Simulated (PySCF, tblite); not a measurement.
# C₅H₁₄AsBO: geometry, infrared bands and NMR shifts

Aim: predict the infrared bands and NMR shifts of C₅H₁₄AsBO (`[AsH3+][BH2-]OCC1CCC1`).

The runs use tblite 0.8.0 and PySCF 2.14.0, with density-fitted response routines of our own; the level of theory stands in each step. All values are computed, except where a source is named. Atoms count from 0, in the outputs and in this text.

**1. The molecule as given**

22 atoms, charge 0, multiplicity 1; geometry from: force field or distance geometry start.

Bonds of the start (Å): As0–B1 2.05, B1–O2 1.45, O2–C3 1.40, C3–C4 1.50, C4–C5 1.55, C5–C6 1.53, C6–C7 1.54, C7–C4 1.52, As0–H8 1.57, As0–H9 1.59, As0–H10 1.56, B1–H11 1.21, B1–H12 1.18, C3–H13 1.13, C3–H14 1.10, C4–H15 1.12, C5–H16 1.08, C5–H17 1.09, C6–H18 1.12, C6–H19 1.10, C7–H20 1.11, C7–H21 1.11.

**2. Geometry optimisation with GFN2-xTB**

What the job is given:

```
{"job": {"kind": "relax", "xc": "GFN2-xTB", "basis": "xTB"}, "charge": 0, "multiplicity": 1}
As     3.315200     0.931600     0.643000
B      2.424000    -0.911400     0.572700
O      1.003400    -0.792900     0.852300
C      0.240300    -0.658500    -0.319100
C     -1.215900    -0.542100     0.005000
C     -2.108700    -0.400900    -1.248200
C     -3.036300     0.376500    -0.315000
C     -1.725300     0.845400     0.354500
H      3.039900     1.687100    -0.700200
H      2.680100     1.811500     1.807700
H      4.854600     0.771800     0.852500
H      3.002200    -1.579800     1.403500
H      2.553700    -1.357100    -0.514700
H      0.429500    -1.606300    -0.899100
H      0.544800     0.177400    -0.968300
H     -1.624200    -1.257500     0.762500
H     -2.484400    -1.341300    -1.634900
H     -1.617900     0.300300    -1.923800
H     -3.601700    -0.262900     0.403900
H     -3.601600     1.175400    -0.816500
H     -1.846800     0.967400     1.453800
H     -1.235500     1.685700    -0.173100
```

Started as:

```console
$ OMP_NUM_THREADS=1 python probes_run.py task.json out
```

One launch serves the whole session: the jobs run in the order shown.

**Question.** This job is followed by: GFN2-xTB harmonic vibrations, gas phase; GIAO PBE0/pcSseg-1 NMR shielding, non-relativistic, gas phase. Predict these results of the whole session: strongest single infrared mode (GFN2-xTB); zero-point energy (GFN2-xTB); ¹³C shifts against TMS (PBE0/pcSseg-1); ¹H shifts against TMS (PBE0/pcSseg-1); ⁷⁵As shifts against AsH3 (PBE0/pcSseg-1); ¹¹B shifts against BF3·OEt2 (PBE0/pcSseg-1); ¹⁷O shifts against H2O (PBE0/pcSseg-1).

As calculated:

```
                                   quantity                                                                                   value
  strongest single infrared mode (GFN2-xTB)                                                                   1882 cm⁻¹, 834 km/mol
               zero-point energy (GFN2-xTB)                                                                          109.9 kcal/mol
     ¹³C shifts against TMS (PBE0/pcSseg-1)                                                        80.3, 38.7, 25.1, 21.9, 16.1 ppm
      ¹H shifts against TMS (PBE0/pcSseg-1)  5.20, 4.91, 4.70, 3.99, 2.72, 2.34, 2.22, 2.20, 2.18, 2.15, 2.06, 2.05, 2.00, 1.63 ppm
   ⁷⁵As shifts against AsH3 (PBE0/pcSseg-1)                                                                                  36 ppm
¹¹B shifts against BF3·OEt2 (PBE0/pcSseg-1)                                                                                45.3 ppm
     ¹⁷O shifts against H2O (PBE0/pcSseg-1)                                                                               242.7 ppm
```

Over 175 steps the energy fell by 2.540 eV; of the close pairs, As0–B1 changed most, 2.048 to 3.764 Å. The lowest mode is imaginary (28i cm⁻¹), so the xTB geometry is not a minimum. The strongest single mode, at 1882 cm⁻¹, moves mainly H8. Unscaled tight-binding wavenumbers are off by several per cent, some by more. Its intensities can rank the bands wrongly. The structure rearranged or came apart on optimisation; the results belong to the end geometry, not to the formula as drawn. Shifts at one fixed geometry are not the observed spectrum, which averages over the motion. At PBE0/pcSseg-1: The widest tensor belongs to O2: span 462 ppm, with a paramagnetic part of -305 ppm. Spin-orbit coupling is left out, which matters for shieldings and couplings at and beside the heavy atoms.

Wall-clock with 22 atoms in the input: PBE0/pcSseg-1 NMR shielding in PySCF, 87 s, ran on one thread of Intel Xeon at 2.7 GHz. Time covers all that its run computed. The hosts were shared with other jobs, which can slow a run.
